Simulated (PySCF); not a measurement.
# Cl2F4GeMg, an adduct: NMR shifts and interaction energy, part 4 of 4

PySCF 2.14.0. Atoms count from 0, parts from 1. The steps go on from the part before.

## 13. Counterpoise and decomposition: wB97M-D3(BJ)/def2-SVP, 2000 fs

Job settings and geometry (Å):

```
{"job": {"kind": "inter", "xc": "wB97M-D3(BJ)", "basis": "def2-SVP"}, "charge": 0, "multiplicity": 1, "parts": [{"atoms": "0-4", "charge": 0, "multiplicity": 1}, {"atoms": "5-7", "charge": 0, "multiplicity": 1}]}
F     -0.730424     2.266891    -1.167740
Ge    -0.311901     0.884022    -0.285782
F     -2.117205     1.093953     1.106812
F      1.141134     0.392082    -0.934139
F      0.234046     1.650050     1.233355
Cl    -1.102369    -1.115313    -0.411406
Mg    -1.494671    -0.135108     2.204848
Cl    -2.578981    -1.365154     3.528563
```

Level: wB97M-D3(BJ)/def2-SVP interaction energy, counterpoise and uncorrected, gas phase.

Output:

```text
part 1, own basis, geometry of the cluster
coarse grid: 28616 points
cycle   1  E = -2475.5203567745  dE = -3.684e-01  |g| = 1.232e+00  |ddm| = 2.511e+00
cycle   2  E = -2474.7643550852  dE =  7.560e-01  |g| = 2.328e+00  |ddm| = 2.791e+00
cycle   3  E = -2475.7932835058  dE = -1.029e+00  |g| = 5.205e-01  |ddm| = 1.937e+00
cycle   4  E = -2475.8430414680  dE = -4.976e-02  |g| = 1.039e-01  |ddm| = 4.053e-01
cycle   5  E = -2475.8449967896  dE = -1.955e-03  |g| = 4.914e-02  |ddm| = 8.584e-02
cycle   6  E = -2475.8455170776  dE = -5.203e-04  |g| = 2.382e-02  |ddm| = 4.061e-02
cycle   7  E = -2475.8456663501  dE = -1.493e-04  |g| = 9.708e-03  |ddm| = 1.998e-02
cycle   8  E = -2475.8457464504  dE = -8.010e-05  |g| = 2.848e-03  |ddm| = 2.398e-02
cycle   9  E = -2475.8457763637  dE = -2.991e-05  |g| = 1.777e-03  |ddm| = 1.827e-02
cycle  10  E = -2475.8457880325  dE = -1.167e-05  |g| = 8.814e-04  |ddm| = 1.428e-02
cycle  11  E = -2475.8457901862  dE = -2.154e-06  |g| = 4.251e-04  |ddm| = 7.254e-03
final grid: 59456 points
cycle  12  E = -2475.8457601787  dE = -2.292e-07  |g| = 5.343e-04  |ddm| = 1.116e-03
cycle  13  E = -2475.8457601711  dE =  7.617e-09  |g| = 8.016e-04  |ddm| = 9.948e-04
cycle  14  E = -2475.8457602844  dE = -1.133e-07  |g| = 1.078e-04  |ddm| = 5.395e-04
cycle  15  E = -2475.8457603015  dE = -1.707e-08  |g| = 9.554e-05  |ddm| = 2.981e-04
cycle  16  E = -2475.8457603189  dE = -1.741e-08  |g| = 4.292e-05  |ddm| = 4.231e-04
cycle  17  E = -2475.8457603263  dE = -7.419e-09  |g| = 2.330e-05  |ddm| = 3.521e-04
cycle  18  E = -2475.8457603278  dE = -1.539e-09  |g| = 1.142e-05  |ddm| = 1.722e-04
cycle  19  E = -2475.8457603281  dE = -2.437e-10  |g| = 3.475e-06  |ddm| = 7.803e-05
converged SCF energy = -2475.8457603281

part 2, own basis, geometry of the cluster
coarse grid: 18864 points
cycle   1  E = -1120.2774146754  dE = -6.623e-02  |g| = 4.105e-01  |ddm| = 1.824e+00
cycle   2  E = -1120.3176688130  dE = -4.025e-02  |g| = 3.342e-01  |ddm| = 1.075e+00
cycle   3  E = -1120.3485405538  dE = -3.087e-02  |g| = 2.253e-02  |ddm| = 4.397e-01
cycle   4  E = -1120.3490084698  dE = -4.679e-04  |g| = 1.146e-02  |ddm| = 6.052e-02
cycle   5  E = -1120.3490983682  dE = -8.990e-05  |g| = 3.443e-03  |ddm| = 2.470e-02
cycle   6  E = -1120.3491151866  dE = -1.682e-05  |g| = 1.044e-03  |ddm| = 1.351e-02
cycle   7  E = -1120.3491173119  dE = -2.125e-06  |g| = 3.715e-04  |ddm| = 4.935e-03
final grid: 35024 points
cycle   8  E = -1120.3490924888  dE = -2.502e-07  |g| = 2.003e-04  |ddm| = 1.322e-03
cycle   9  E = -1120.3490925622  dE = -7.342e-08  |g| = 1.089e-04  |ddm| = 6.958e-04
cycle  10  E = -1120.3490925889  dE = -2.662e-08  |g| = 6.071e-05  |ddm| = 4.501e-04
cycle  11  E = -1120.3490926001  dE = -1.128e-08  |g| = 1.354e-05  |ddm| = 4.670e-04
cycle  12  E = -1120.3490926005  dE = -3.611e-10  |g| = 6.463e-06  |ddm| = 6.448e-05
converged SCF energy = -1120.3490926005

part 1, own basis, relaxed alone: E = -2476.0094109946 (as before)

part 2, own basis, relaxed alone: E = -1120.4106366484 (as before)

cluster
final grid: 94480 points
cycle   1  E = -3596.3880737236  dE = -2.443e-01  |g| = 2.358e-01  |ddm| = 1.770e+00
cycle   2  E = -3596.4152772607  dE = -2.720e-02  |g| = 1.315e-01  |ddm| = 5.592e-01
cycle   3  E = -3596.4210786429  dE = -5.801e-03  |g| = 5.364e-02  |ddm| = 1.985e-01
cycle   4  E = -3596.4224732720  dE = -1.395e-03  |g| = 2.547e-02  |ddm| = 1.141e-01
cycle   5  E = -3596.4226993119  dE = -2.260e-04  |g| = 5.667e-03  |ddm| = 4.388e-02
cycle   6  E = -3596.4227144649  dE = -1.515e-05  |g| = 2.380e-03  |ddm| = 1.142e-02
cycle   7  E = -3596.4227167537  dE = -2.289e-06  |g| = 7.931e-04  |ddm| = 4.388e-03
cycle   8  E = -3596.4227169702  dE = -2.165e-07  |g| = 2.631e-04  |ddm| = 1.283e-03
cycle   9  E = -3596.4227169946  dE = -2.440e-08  |g| = 1.021e-04  |ddm| = 3.807e-04
cycle  10  E = -3596.4227169993  dE = -4.730e-09  |g| = 3.105e-05  |ddm| = 1.725e-04
cycle  11  E = -3596.4227170001  dE = -8.176e-10  |g| = 1.147e-05  |ddm| = 8.556e-05
converged SCF energy = -3596.4227170001

part 1 in the basis of the cluster
final grid: 94480 points
cycle   1  E = -2475.8624226781  dE = -1.665e-02  |g| = 4.701e-02  |ddm| = 5.789e-01
cycle   2  E = -2475.8629522436  dE = -5.296e-04  |g| = 5.207e-02  |ddm| = 1.134e-01
cycle   3  E = -2475.8634127609  dE = -4.605e-04  |g| = 1.362e-02  |ddm| = 4.264e-02
cycle   4  E = -2475.8634709919  dE = -5.823e-05  |g| = 5.106e-03  |ddm| = 2.231e-02
cycle   5  E = -2475.8634759056  dE = -4.914e-06  |g| = 1.493e-03  |ddm| = 3.951e-03
cycle   6  E = -2475.8634767986  dE = -8.931e-07  |g| = 7.920e-04  |ddm| = 2.468e-03
cycle   7  E = -2475.8634770188  dE = -2.201e-07  |g| = 1.681e-04  |ddm| = 1.139e-03
cycle   8  E = -2475.8634770562  dE = -3.742e-08  |g| = 9.607e-05  |ddm| = 5.412e-04
cycle   9  E = -2475.8634770678  dE = -1.156e-08  |g| = 5.566e-05  |ddm| = 2.675e-04
cycle  10  E = -2475.8634770759  dE = -8.126e-09  |g| = 2.976e-05  |ddm| = 2.906e-04
cycle  11  E = -2475.8634770796  dE = -3.728e-09  |g| = 1.342e-05  |ddm| = 2.604e-04
cycle  12  E = -2475.8634770803  dE = -6.926e-10  |g| = 6.252e-06  |ddm| = 1.332e-04
converged SCF energy = -2475.8634770803

part 2 in the basis of the cluster
final grid: 94480 points
cycle   1  E = -1120.3565801670  dE = -7.478e-03  |g| = 2.206e-02  |ddm| = 5.796e-01
cycle   2  E = -1120.3569472216  dE = -3.671e-04  |g| = 8.595e-03  |ddm| = 1.192e-01
cycle   3  E = -1120.3569845490  dE = -3.733e-05  |g| = 4.451e-03  |ddm| = 3.386e-02
cycle   4  E = -1120.3569943241  dE = -9.775e-06  |g| = 6.085e-04  |ddm| = 1.352e-02
cycle   5  E = -1120.3569947936  dE = -4.695e-07  |g| = 1.931e-04  |ddm| = 2.235e-03
cycle   6  E = -1120.3569948486  dE = -5.491e-08  |g| = 7.069e-05  |ddm| = 6.787e-04
cycle   7  E = -1120.3569948593  dE = -1.073e-08  |g| = 2.300e-05  |ddm| = 3.925e-04
cycle   8  E = -1120.3569948601  dE = -7.824e-10  |g| = 1.005e-05  |ddm| = 8.849e-05
converged SCF energy = -1120.3569948601

Interaction energy (kcal/mol)
  counterpoise     -129.506
  uncorrected      -145.570
  dispersion part    -2.595
  deformation       141.338
  binding            11.832

Decomposition of the uncorrected value (kcal/mol)
  electrostatic    -188.311
  Pauli             220.355
  orbital          -175.019
  dispersion         -2.595

Charge of each part in the cluster: -0.276 0.276
```

Run time: 77 s. Hardware: 1 thread of Arm Neoverse N1, shared host; peak memory 0.6 GiB.

In short: -129.5 kcal/mol with counterpoise, basis-set superposition error 16.06.

At this geometry Ge1 and Cl5 of different parts are bonded (2.15 Å), so this energy is mostly that of cutting a chemical bond between strained fragments, not an intermolecular interaction.

## 14. Run by run: NMR shifts

Shifts (ppm) of some atoms, chosen among heavy atoms and hydrogens apart, with basis size and wall time:

```csv
frame,F3,F0,F4,F2,Cl5,functions,time
500 fs,-64.4,-66.2,-74.2,-115.4,152,173,51 s
800 fs,-55.5,9.4,-32.1,-30.6,106,173,39 s
1100 fs,-48.4,-22.8,-90.9,-53.7,125,173,39 s
1400 fs,-41.7,-64.1,-97.8,-77.3,162,173,37 s
1700 fs,-50.3,-72.3,-82.0,-86.8,217,173,39 s
2000 fs,-88.7,-129.5,-87.1,-77.5,199,173,39 s
```

## 15. Comparing the runs

Energies in kcal/mol, with wall time:

```csv
run,counterpoise,BSSE,electrostatic,Pauli,orbital,dispersion,time
"wB97M-D3(BJ)/def2-SVP, 500 fs",-205.9,18.40,-253.9,277.1,-245.2,-2.36,92 s
"wB97M-D3(BJ)/def2-SVP, 800 fs",-110.9,14.29,-184.0,221.7,-160.1,-2.88,78 s
"wB97M-D3(BJ)/def2-SVP, 1100 fs",-145.9,16.26,-234.4,276.6,-201.6,-2.66,75 s
"wB97M-D3(BJ)/def2-SVP, 1400 fs",-106.7,14.60,-194.2,241.3,-165.6,-2.82,77 s
"wB97M-D3(BJ)/def2-SVP, 1700 fs",-133.8,15.70,-173.0,192.2,-166.1,-2.64,79 s
"wB97M-D3(BJ)/def2-SVP, 2000 fs",-129.5,16.06,-188.3,220.4,-175.0,-2.60,77 s
```

## 16. Summary of results

The summary covers parts 1 to 4.

| quantity | value |
| --- | --- |
| 19F shifts against CFCl3 (PBE0/pcSseg-1, 500 fs) | -64.4, -66.2, -74.2, -115.4 ppm |
| 73Ge shifts against GeMe4 (PBE0/pcSseg-1, 500 fs) | -128 ppm |
| 35Cl shifts against HCl (PBE0/pcSseg-1, 500 fs) | 152, -154 ppm |
| shieldings of Mg (PBE0/pcSseg-1, 500 fs) | Mg6 524.9 ppm |
| interaction energy, counterpoise (wB97M-D3(BJ)/def2-SVP, 500 fs) | -205.9 kcal/mol |
| superposition error | 18.40 kcal/mol |
| binding energy (with deformation) | -1.61 kcal/mol |
| range of the shift of F0 | -129.5 to 9.4 ppm |
| range of the interaction energy over the runs of this table | -205.9 to -106.7 kcal/mol |

In words: Shifts at one fixed geometry are not the observed spectrum, which averages over the motion. In the first frame run (500 fs): The widest tensor belongs to Ge1: span 411 ppm, with a paramagnetic part of -1293 ppm. At this geometry Ge1 and Cl5 of different parts are bonded (2.07 Å), so this energy is mostly that of cutting a chemical bond between strained fragments, not an intermolecular interaction. The parts are strongly deformed in the cluster, so the interaction energy holds bonds cut by the partition and is not to be read as the attraction of intact molecules. Of the attraction, electrostatic 51 %, orbital 49 %, dispersion 0 %; Pauli repulsion takes back 277.1 kcal/mol. The geometry is that of tight binding, not a minimum at this level, so the binding values are rough. Among the atoms with a shift in every run: Across the 6 runs the shift of F0 moves most, between -129.5 (2000 fs) and 9.4 ppm (800 fs). The interaction energy runs from -205.9 (wB97M-D3(BJ)/def2-SVP, 500 fs) to -106.7 kcal/mol (wB97M-D3(BJ)/def2-SVP, 1400 fs); the frames are unrelaxed snapshots, so the spread is that of the geometry. Tight-binding geometries are rough for metal atoms; that holds for every run here that uses one unrelaxed. Spin-orbit coupling is left out, which matters for shieldings and couplings at and beside the heavy atoms.
